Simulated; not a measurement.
**NiS2 (3R (MoS2) bulk type): optics runs under varied settings**

Which of these optics inputs for NiS2 (3R (MoS2) bulk type) end well? Each is run as it stands.

Computed with an electronic-structure code (plane waves, PAW; the settings change from run to run, as each input shows, unless a step's input says otherwise).

1 further run of the same task is left out (it didn't finish). Runs told in other sessions of the task aren't counted.

### Step 1. The system as given

It takes space group R3m (No. 160, trigonal). Conventional cell: a = 3.451 Å, b = 3.451 Å, c = 14.752 Å, α = 90.00°, β = 90.00°, γ = 120.00°. Around Ni (site symmetry 3m) lie 6 S at 2.27 Å. S (site symmetry 3m) has 1 S at 2.18 Å and 3 Ni at 2.27 Å in its first shell of neighbours.

As a file:

```cif
data_structure
_symmetry_space_group_name_H-M 'P 1'
_symmetry_Int_Tables_number 1
_cell_length_a 5.3056
_cell_length_b 5.3056
_cell_length_c 5.3056
_cell_angle_alpha 37.959
_cell_angle_beta 37.959
_cell_angle_gamma 37.959
_cell_volume 50.72
loop_
_atom_site_label
_atom_site_type_symbol
_atom_site_fract_x
_atom_site_fract_y
_atom_site_fract_z
_atom_site_occupancy
Ni1 Ni 0.99997 0.99997 0.99997 1
S1 S 0.40726 0.40726 0.40726 1
S2 S 0.25944 0.25944 0.25944 1
```

The cell was relaxed beforehand with r2SCAN+rVV10; those runs aren't shown. No spin polarisation is used; should the compound be magnetic, its bands and low-energy spectrum would differ.

For scale, an earlier run with the standard settings (PBE, 6×6×6, gaussian width 0.1 eV, scissors 0 eV) gave tallest peak of ε₂: 52.7 at 0.10 eV.

### Step 2. Run 1

Contents of input.yaml:

```yaml
crystal:
  lattice:
    - [1.7255317181, 0.996236202, 4.9172995063]
    - [-1.7255317181, 0.996236202, 4.9172995063]
    - [0.0, -1.9924724039, 4.9172995063]
  atoms:
    - { symbol: Ni, position: [-3.1406e-05, -3.1406e-05, -3.1406e-05] }
    - { symbol: S, position: [0.4072587151, 0.4072587151, 0.4072587151] }
    - { symbol: S, position: [0.2594393576, 0.2594393576, 0.2594393576] }
kpoints:
  mp_grid: { grid: [1, 1, 1] }
hamiltonian:
  xc: r2scan
scf:
  occupations: { method: fermi_dirac, width: 0.02 }
output:
  optics:
    e_range: [0.5, 10]
    de: 0.2
    sigma: 0.4
    scissors: 0
    scheme: fermi_dirac
    drude_damping: 0.02
    bands: { spectra_wanted_up_to: 10 }
```

Launch:

```sh
dft run input.yaml --threads 4 --pin off --max-ram 3686MiB --backend cpu --events-out ev --progress --plain --runs-dir out
```

The program printed:

```text
Warning: RAYON_NUM_THREADS=4 ignored (pool sized by the plan → 4); use --threads N
basis.fft_grid_basis auto: the FFT boxes are laid along the combinations [[1, 0, -1], [0, 1, -1], [0, 0, 1]] of the cell's own vectors, 3.451, 3.451 and 5.306 Å long. The dense box has 27×27×40 points. Along the cell's own vectors, as sized, it would have 40×40×40, 2.19 times as many. Of the 6 symmetry operations that the crystal satisfies within crystal.symmetry.tolerance (time reversal apart; of a slab, those that keep its plane) the dense box along the cell's own vectors carries 6, and the one as laid loses 4 of those. basis.fft_grid_basis: typed keeps the cell's own vectors: state it where this run's energies or levels are differenced outside the engine with another run's, or held beside a run that keeps those vectors.
Engine: dft, aarch64-unknown-linux-gnu
Pseudopotentials: kind: paw
Pseudopotential: Ni, paw, valence charge 18, recommended cutoff 500 eV (meta_gga), Ni.paw
Pseudopotential: S, paw, valence charge 6, recommended cutoff 500 eV (meta_gga), S.paw
Functional definition: r2SCAN
  parameter k0 = 0.174
  parameter k1 = 0.065
  parameter a1 = 4.9479
  exchange = r2scan_x(k0 = k0, k1 = k1, a1 = a1)
  correlation = r2scan_c
Crystal: 3 atoms, lattice volume = 50.718 Å³
Basis set: ecut = 500 eV, 1289 PW (Γ), FFT grids on a1−a3, a2−a3, a3, exchange–correlation on 108×108×160 points (64 copies of the dense FFT grid, shifted against one another)
Bands: 19, of which v1, the nominal top of the filled ones, is band 15 counted from 1 (14 counted from 0)
Symmetry: 6 space group operations
Space group: R3m (ITA 160), of the structure as read, at distance tolerance 3.7e-5 Å
k-points: 1
Non-local potential: Ni, projectors of the file, l = 0: 3, l = 1: 2, l = 2: 3, l = 3: 1
Non-local potential: S, projectors of the file, l = 0: 2, l = 1: 2, l = 2: 2
PAW form: soft (Blöchl's): semilocal exchange-correlation on the pseudo side does not see the compensation charge
PAW frozen core: Ni, regenerated for the run's functional (the file was generated under x = pbe(κ = 0.804, μ = 0.2195149727645171), c = pbe(β = 0.06672455060314922))
PAW frozen core: S, regenerated for the run's functional (the file was generated under x = pbe(κ = 0.804, μ = 0.2195149727645171), c = pbe(β = 0.06672455060314922))
PAW one-centre angular grid: Ni, 590 points (default); XC on 160 Gauss nodes
PAW one-centre angular grid: S, 302 points (default); XC on 160 Gauss nodes
Initial density: superposition of atomic densities (neutral atoms: chi_scale 0, normalization atom), corrected by the library's trained network
Initial wavefunctions: pseudopotential atomic-orbital guess
Functional: x = r2scan, c = r2scan; τ floored in thin density (d = 2e-4 eV/Å³)
SCF iter   1: F=—  HF=-7645.083302 eV  |F-HF|=—  |Δ(HF+E_count)|=         —  Δρ=1.29e-1  dr2=5.85e0  dr2_τ=1.74e-1  ethr=1.77e-3  ⟨swp⟩=6.0  Hψ=104  notcnv=0
preconditioner: auto → LDOS  [metal: Δε(μ)=0.000 eV  Ē_g=8.621 eV  σ=0.020 eV  W_gap=0.00  n_scr=14 (ndim 8)  ℏωp=24.5 eV  f_vac=0.025  D(μ)=50.00/eV (n_scr^D=2060)  β→1.0]
SCF iter   2: F=—  HF=-7645.052247 eV  |F-HF|=—  |Δ(HF+E_count)|=   3.11e-2  Δρ=6.61e-2  dr2=2.66e0  dr2_τ=5.69e-2  ethr=1.77e-3  ⟨swp⟩=3.0  Hψ=47  notcnv=0
SCF iter   3: F=—  HF=-7645.435076 eV  |F-HF|=—  |Δ(HF+E_count)|=   3.83e-1  Δρ=1.10e-1  dr2=4.49e0  dr2_τ=3.31e-2  ethr=1.77e-3  ⟨swp⟩=2.0  Hψ=38  notcnv=0
SCF iter   4: F=—  HF=-7645.253966 eV  |F-HF|=—  |Δ(HF+E_count)|=   1.81e-1  Δρ=8.90e-2  dr2=3.64e0  dr2_τ=1.81e-2  ethr=1.77e-3  ⟨swp⟩=2.0  Hψ=30  notcnv=0
SCF iter   5: F=—  HF=-7645.240651 eV  |F-HF|=—  |Δ(HF+E_count)|=   1.33e-2  Δρ=8.71e-2  dr2=3.55e0  dr2_τ=1.99e-2  ethr=1.77e-3  ⟨swp⟩=2.0  Hψ=20  notcnv=0
SCF iter   6: F=—  HF=-7645.254711 eV  |F-HF|=—  |Δ(HF+E_count)|=   1.41e-2  Δρ=8.77e-2  dr2=3.55e0  dr2_τ=2.20e-2  ethr=1.77e-3  ⟨swp⟩=1.0  Hψ=19  notcnv=0
SCF iter   7: F=—  HF=-7645.208528 eV  |F-HF|=—  |Δ(HF+E_count)|=   4.62e-2  Δρ=7.75e-2  dr2=2.88e0  dr2_τ=2.85e-2  ethr=1.77e-3  ⟨swp⟩=2.0  Hψ=21  notcnv=0
SCF iter   8: F=—  HF=-7645.215267 eV  |F-HF|=—  |Δ(HF+E_count)|=   6.74e-3  Δρ=8.43e-2  dr2=2.78e0  dr2_τ=3.06e-2  ethr=1.77e-3  ⟨swp⟩=2.0  Hψ=30  notcnv=0
SCF iter   9: F=—  HF=-7645.296892 eV  |F-HF|=—  |Δ(HF+E_count)|=   8.16e-2  Δρ=8.86e-2  dr2=3.28e0  dr2_τ=4.07e-2  ethr=1.77e-3  ⟨swp⟩=2.0  Hψ=22  notcnv=0
SCF iter  10: F=—  HF=-7645.258649 eV  |F-HF|=—  |Δ(HF+E_count)|=   3.82e-2  Δρ=8.16e-2  dr2=3.29e0  dr2_τ=2.61e-2  ethr=1.77e-3  ⟨swp⟩=2.0  Hψ=22  notcnv=0
SCF iter  11: F=—  HF=-7645.149771 eV  |F-HF|=—  |Δ(HF+E_count)|=   1.09e-1  Δρ=7.02e-2  dr2=3.04e0  dr2_τ=1.75e-2  ethr=1.77e-3  ⟨swp⟩=2.0  Hψ=29  notcnv=0
SCF iter  12: F=—  HF=-7645.152181 eV  |F-HF|=—  |Δ(HF+E_count)|=   2.41e-3  Δρ=6.92e-2  dr2=3.63e0  dr2_τ=4.49e-2  ethr=1.77e-3  ⟨swp⟩=2.0  Hψ=20  notcnv=0
SCF iter  13: F=—  HF=-7645.096025 eV  |F-HF|=—  |Δ(HF+E_count)|=   5.62e-2  Δρ=6.53e-2  dr2=2.69e0  dr2_τ=1.98e-2  ethr=1.77e-3  ⟨swp⟩=2.0  Hψ=29  notcnv=0
SCF iter  14: F=—  HF=-7645.157511 eV  |F-HF|=—  |Δ(HF+E_count)|=   6.15e-2  Δρ=7.09e-2  dr2=2.61e0  dr2_τ=2.75e-2  ethr=1.77e-3  ⟨swp⟩=2.0  Hψ=22  notcnv=0
SCF iter  15: F=—  HF=-7645.249833 eV  |F-HF|=—  |Δ(HF+E_count)|=   9.23e-2  Δρ=8.32e-2  dr2=3.40e0  dr2_τ=2.56e-2  ethr=1.77e-3  ⟨swp⟩=2.0  Hψ=29  notcnv=0
SCF iter  16: F=—  HF=-7645.284297 eV  |F-HF|=—  |Δ(HF+E_count)|=   3.45e-2  Δρ=8.42e-2  dr2=3.39e0  dr2_τ=2.10e-2  ethr=1.77e-3  ⟨swp⟩=2.0  Hψ=20  notcnv=0
SCF iter  17: F=—  HF=-7645.229541 eV  |F-HF|=—  |Δ(HF+E_count)|=   5.48e-2  Δρ=8.55e-2  dr2=3.51e0  dr2_τ=1.33e-2  ethr=1.77e-3  ⟨swp⟩=2.0  Hψ=22  notcnv=0
SCF iter  18: F=—  HF=-7645.074270 eV  |F-HF|=—  |Δ(HF+E_count)|=   1.55e-1  Δρ=7.83e-2  dr2=2.72e0  dr2_τ=2.05e-2  ethr=1.77e-3  ⟨swp⟩=2.0  Hψ=30  notcnv=0
SCF iter  19: F=—  HF=-7645.063083 eV  |F-HF|=—  |Δ(HF+E_count)|=   1.12e-2  Δρ=7.24e-2  dr2=2.43e0  dr2_τ=1.58e-2  ethr=1.77e-3  ⟨swp⟩=1.0  Hψ=19  notcnv=0
SCF iter  20: F=—  HF=-7644.942019 eV  |F-HF|=—  |Δ(HF+E_count)|=   1.21e-1  Δρ=5.34e-2  dr2=1.51e0  dr2_τ=1.40e-2  ethr=1.77e-3  ⟨swp⟩=2.0  Hψ=20  notcnv=0
SCF iter  21: F=-7644.533888 eV  HF=-7644.954988 eV  |F-HF|=4.21e-1  |Δ(HF+E_count)|=   1.30e-2  Δρ=4.00e-2  dr2=5.81e-1  dr2_τ=2.87e-2  ethr=1.77e-3  ⟨swp⟩=2.0  Hψ=24  notcnv=0
SCF iter  22: F=-7644.296567 eV  HF=-7644.946597 eV  |F-HF|=6.50e-1  |Δ(HF+E_count)|=   8.39e-3  Δρ=3.63e-2  dr2=8.12e-1  dr2_τ=2.92e-2  ethr=1.77e-3  ⟨swp⟩=2.0  Hψ=33  notcnv=0
SCF iter  23: F=-7644.162197 eV  HF=-7644.966102 eV  |F-HF|=8.04e-1  |Δ(HF+E_count)|=   1.95e-2  Δρ=4.49e-2  dr2=9.22e-1  dr2_τ=9.12e-3  ethr=1.77e-3  ⟨swp⟩=2.0  Hψ=24  notcnv=0
SCF iter  24: F=-7644.370951 eV  HF=-7644.978932 eV  |F-HF|=6.08e-1  |Δ(HF+E_count)|=   1.28e-2  Δρ=4.67e-2  dr2=6.83e-1  dr2_τ=6.86e-3  ethr=1.77e-3  ⟨swp⟩=2.0  Hψ=24  notcnv=0
SCF iter  25: F=-7644.935974 eV  HF=-7644.937590 eV  |F-HF|=1.62e-3  |Δ(HF+E_count)|=   4.13e-2  Δρ=3.13e-3  dr2=3.65e-3  dr2_τ=2.62e-4  ethr=1.77e-3  ⟨swp⟩=1.0  Hψ=31  notcnv=0
SCF iter  26: F=-7644.923256 eV  HF=-7644.938903 eV  |F-HF|=1.56e-2  |Δ(HF+E_count)|=   1.31e-3  Δρ=8.01e-3  dr2=1.83e-2  dr2_τ=2.25e-4  ethr=1.22e-5  ⟨swp⟩=2.0  Hψ=31  notcnv=0
SCF iter  27: F=-7644.913188 eV  HF=-7644.939481 eV  |F-HF|=2.63e-2  |Δ(HF+E_count)|=   5.78e-4  Δρ=1.08e-2  dr2=3.01e-2  dr2_τ=3.90e-4  ethr=1.22e-5  ⟨swp⟩=2.0  Hψ=24  notcnv=0
SCF iter  28: F=-7644.937895 eV  HF=-7644.938664 eV  |F-HF|=7.69e-4  |Δ(HF+E_count)|=   8.17e-4  Δρ=1.88e-3  dr2=9.29e-4  dr2_τ=7.48e-5  ethr=1.22e-5  ⟨swp⟩=2.0  Hψ=24  notcnv=0
SCF iter  29: F=-7644.938278 eV  HF=-7644.938687 eV  |F-HF|=4.09e-4  |Δ(HF+E_count)|=   2.29e-5  Δρ=1.37e-3  dr2=4.72e-4  dr2_τ=5.42e-6  ethr=3.10e-6  ⟨swp⟩=1.0  Hψ=23  notcnv=0
SCF iter  30: F=-7644.938672 eV  HF=-7644.938685 eV  |F-HF|=1.27e-5  |Δ(HF+E_count)|=   1.91e-6  Δρ=2.79e-4  dr2=1.63e-5  dr2_τ=6.56e-7  ethr=1.57e-6  ⟨swp⟩=1.0  Hψ=23  notcnv=0
SCF iter  31: F=-7644.938660 eV  HF=-7644.938666 eV  |F-HF|=5.89e-6  |Δ(HF+E_count)|=   1.86e-5  Δρ=1.50e-4  dr2=6.74e-6  dr2_τ=1.58e-7  ethr=5.45e-8  ⟨swp⟩=1.0  Hψ=23  notcnv=0
SCF iter  32: F=-7644.938666 eV  HF=-7644.938669 eV  |F-HF|=2.93e-6  |Δ(HF+E_count)|=   2.62e-6  Δρ=9.50e-5  dr2=3.34e-6  dr2_τ=4.37e-8  ethr=2.25e-8  ⟨swp⟩=1.0  Hψ=23  notcnv=0
SCF iter  33: F=-7644.938643 eV  HF=-7644.938643 eV  |F-HF|=9.56e-8  |Δ(HF+E_count)|=   2.57e-5  Δρ=1.27e-5  dr2=1.21e-7  dr2_τ=2.70e-9  ethr=1.11e-8  ⟨swp⟩=1.0  Hψ=23  notcnv=0
SCF iter  34: F=-7644.938649 eV  HF=-7644.938649 eV  |F-HF|=3.42e-8  |Δ(HF+E_count)|=   6.37e-6  Δρ=1.37e-5  dr2=4.17e-8  dr2_τ=7.34e-10  ethr=4.03e-10  ⟨swp⟩=1.0  Hψ=19  notcnv=0
SCF iter  35: F=-7644.938649 eV  HF=-7644.938649 eV  |F-HF|=1.34e-8  |Δ(HF+E_count)|=  1.96e-10  Δρ=7.49e-6  dr2=1.59e-8  dr2_τ=2.45e-10  ethr=1.39e-10  ⟨swp⟩=1.0  Hψ=19  notcnv=0
SCF iter  36: F=-7644.938649 eV  HF=-7644.938649 eV  |F-HF|=2.25e-9  |Δ(HF+E_count)|=  1.74e-10  Δρ=2.68e-6  dr2=2.70e-9  dr2_τ=4.15e-11  ethr=5.31e-11  ⟨swp⟩=1.0  Hψ=19  notcnv=0
SCF iter  37: F=-7644.938649 eV  HF=-7644.938649 eV  |F-HF|=2.02e-10  |Δ(HF+E_count)|=  3.00e-11  Δρ=8.01e-7  dr2=2.31e-10  dr2_τ=1.89e-12  ethr=9.01e-12  ⟨swp⟩=1.0  Hψ=19  notcnv=0
SCF iter  38: F=-7644.938649 eV  HF=-7644.938649 eV  |F-HF|=1.82e-11  |Δ(HF+E_count)|=  9.09e-12  Δρ=2.59e-7  dr2=1.67e-11  dr2_τ=2.20e-13  ethr=1.00e-12  ⟨swp⟩=1.0  Hψ=19  notcnv=0
SCF iter  39: F=-7644.938649 eV  HF=-7644.938649 eV  |F-HF|=0.00e0  |Δ(HF+E_count)|=    0.00e0  Δρ=4.59e-8  dr2=9.36e-13  dr2_τ=1.44e-14  ethr=1.00e-12  ⟨swp⟩=2.0  Hψ=39  notcnv=0
SCF 1 converged in 39 iterations: F = -7644.938649 eV  dr2 = 9.36e-13
NSCF: frozen V_eff on 1 k-points
Optics k sum: 0 of 1 k-points
[...]
WARN: output.optics: on 45 of the rows wanted, those up to 10.000 eV, the energy-loss function is not bounded in the bands left out, and is left empty along some axis. In full: what the bands over the 30 summed would add to eps1, eps2 and the energy-loss function is held between a lower and an upper bound (17 Lanczos steps). eps1, eps2 and their loss function (loss_summed_bands) are given on every row as the summed bands alone make them. Along an axis, on a row where the two bounds hold the loss function to about 1 % of the greater of itself and 0.5 % of |1/eps|, its cell (loss_completed) is given, with the completed eps1 and eps2 that it is formed of (a cell that is left empty reads nan in the table and null in the record). The two bounds hold it so along every axis on 3 of the 48 rows up to 10.000 eV; on the other 45, the lowest at 0.600 eV, those cells are left empty along some axis; the steps ended with no row wanted left that a further step could bound, as where the summed bands' own error is too great, or, of a sum inside the cells of its k-points, where these part, or are assumed to part, too far in what the bands left out add (a denser output.optics.nscf_kmesh narrows that). The run works to bound the rows up to 10.000 eV and no higher ones: a peak of the loss function over that energy may be left empty with no warning. To have the run work for it, set output.optics.bands.spectra_wanted_up_to to a higher energy. perfect_screening_sum, loss_f_sum_n_eff and, beside carriers, perfect_screening_limit are those of loss_summed_bands: over the bounded function the two sums would run over rows that are not all bounded, and lack what the bands left out lay past the top of the energy grid. Bounded is said of the bands left out alone, which are those that the basis at basis.ecutwfc holds: it says nothing of that cutoff, of the k-point mesh, of what the sum inside its cells errs by (eps2_relative_error), of the factors of all_electron_strengths, nor of how far the SCF is converged. The bands left out are taken at the k-points, and what their mean over the points' cells stands off that by is in neither bound: what is assumed of it, which the test of a row counts in, is 0.49 % of |eps| at the most among the values given; a lone k-point or star has no spread of its own, and two or three are taken to part by no less than one; an output.optics.nscf_kmesh whose points fall into four stars or more gives its own (unshifted, two points a side of a simple cubic cell, which gave two of 64 atoms their empty rows back, and three of a face- or body-centred one)
SCF converged after 39 iterations
Free energy (F): -7644.938649 eV
Harris-Foulkes:  -7644.938649 eV  (|F-HF|=0.00e0)
Internal energy: -7644.854557 eV  (E = F + TS)
E sigma→0 (E₀):  -7644.896603 eV
Entropy (-TS):   -0.084092 eV (-28.031 meV/atom)
Fermi energy:    10.282806 eV
--- Per-component energies (eV) ---
  E_band       = -423.927074
  E_kinetic    = 524.802383
  E_local      = -5790.204426  (includes V_loc(G=0)·N_el)
  E_nonlocal   = 715.741454
  E_hartree    = 2507.868999
  E_xc         = -263.559871
  E_vxc        = -307.565861  (∫ρ·V_xc dr)
  E_paw        = -2879.477248  (= ΣΔE_a)
  E_vpaw       = -599.949408  (= ΣTr[D̂ρ^β])
  E_aug_tail   = 0.000233  (compensation charges beyond the density's cutoff)
  E_vtau       = 17.510647  (kinetic-family band-sum trace: ∫τ·v_τ [+ j·A + Jᵃ·Aᵃ] dr)
  E_ewald      = -2459.506479
  E_core_change = -0.519602  (= ΣΔE_core)
  E_smearing   = -0.084092  (= −TS)
  E_closure    = -0.000000  (closes the sum)
  Σ components = -7644.938649   (vs F -7644.938649, Δ=0.00e0)
--- Band table (eV) ---
  k-point 0: bands = ["-96.8080", "-55.8607", "-55.8607", "-55.7361", "-8.0121", "-2.9628", "1.6745", "4.4695", "4.4695", "6.6965", "6.6965", "8.5004", "10.2455", "10.2455", "10.2718", "10.2718", "12.1559", "13.0469", "16.8436"]
```

Wall time 8.7 s (4 threads of Arm Neoverse V1, shared host); peak memory 0.53 GiB.

optics.tsv begins:

```
# eps2_relative_error = 0.1732
# drude_weight_relative_error = 2.5192
# drude_damping_ev = 2e-2
# drude_plasma_energy_squared_ev2(xx yy zz xy xz yz) = 7.099094 7.099094 5.785133 -0.000000 -0.000000 -0.000000
# drude_plasma_energy_ev(xx yy zz) = 2.664412 2.664412 2.405230
# f_sum_n_eff(xx yy zz) = 14.823812 14.823812 14.991763 of n_electrons = 30.000000
# n_bands = 30
# n_bands_set_by = photon_energy
# valid_up_to_ev = 10.616548
```

The dielectric function from optics.tsv (yy equals xx), one row in 2:

```csv
E (eV),ε₂ xx,ε₂ zz,ε₁ xx,ε₁ zz
0.60,12.67,9.12,3.73,-0.17
1.00,15.14,9.39,10.18,5.15
1.40,15.69,8.04,8.61,5.05
1.80,15.40,6.70,5.74,4.84
2.20,13.86,5.64,2.40,4.72
2.60,10.69,4.72,0.18,4.77
3.00,7.49,4.03,0.24,5.13
3.40,5.89,3.69,1.57,5.61
3.80,5.83,3.60,2.52,6.10
4.20,6.12,3.63,2.43,6.65
4.60,5.81,3.88,1.92,7.47
5.00,5.20,4.80,1.87,8.57
5.40,4.95,6.94,2.15,9.29
5.80,5.06,9.77,2.25,8.33
6.20,5.20,11.50,2.06,5.61
6.60,5.23,11.36,1.69,2.75
7.00,5.00,10.24,1.25,0.82
7.40,4.53,8.93,1.02,-0.23
7.80,4.08,7.81,1.13,-0.69
8.20,3.89,6.99,1.49,-0.83
8.60,4.10,6.49,1.87,-0.91
9.00,4.66,6.14,1.95,-1.11
9.40,5.26,5.71,1.51,-1.38
9.80,5.44,5.29,0.70,-1.54
```

Tallest peaks of ε₂ (mean of the periodic axes): 13.3 at 1.20 eV, 7.4 at 6.40 eV, 5.4 at 9.60 eV. The bands are partly filled, so the low end hangs on the mesh and the damping. The program's own estimate of the error of ε₂ is over 5 %, so the mesh doesn't settle this spectrum.

What is wrong: The run ends without an error, but its result can't be used. The mesh is a single k point. To mend it, use a mesh like that of the sound run.

(Part 1 of 2 ends here.)
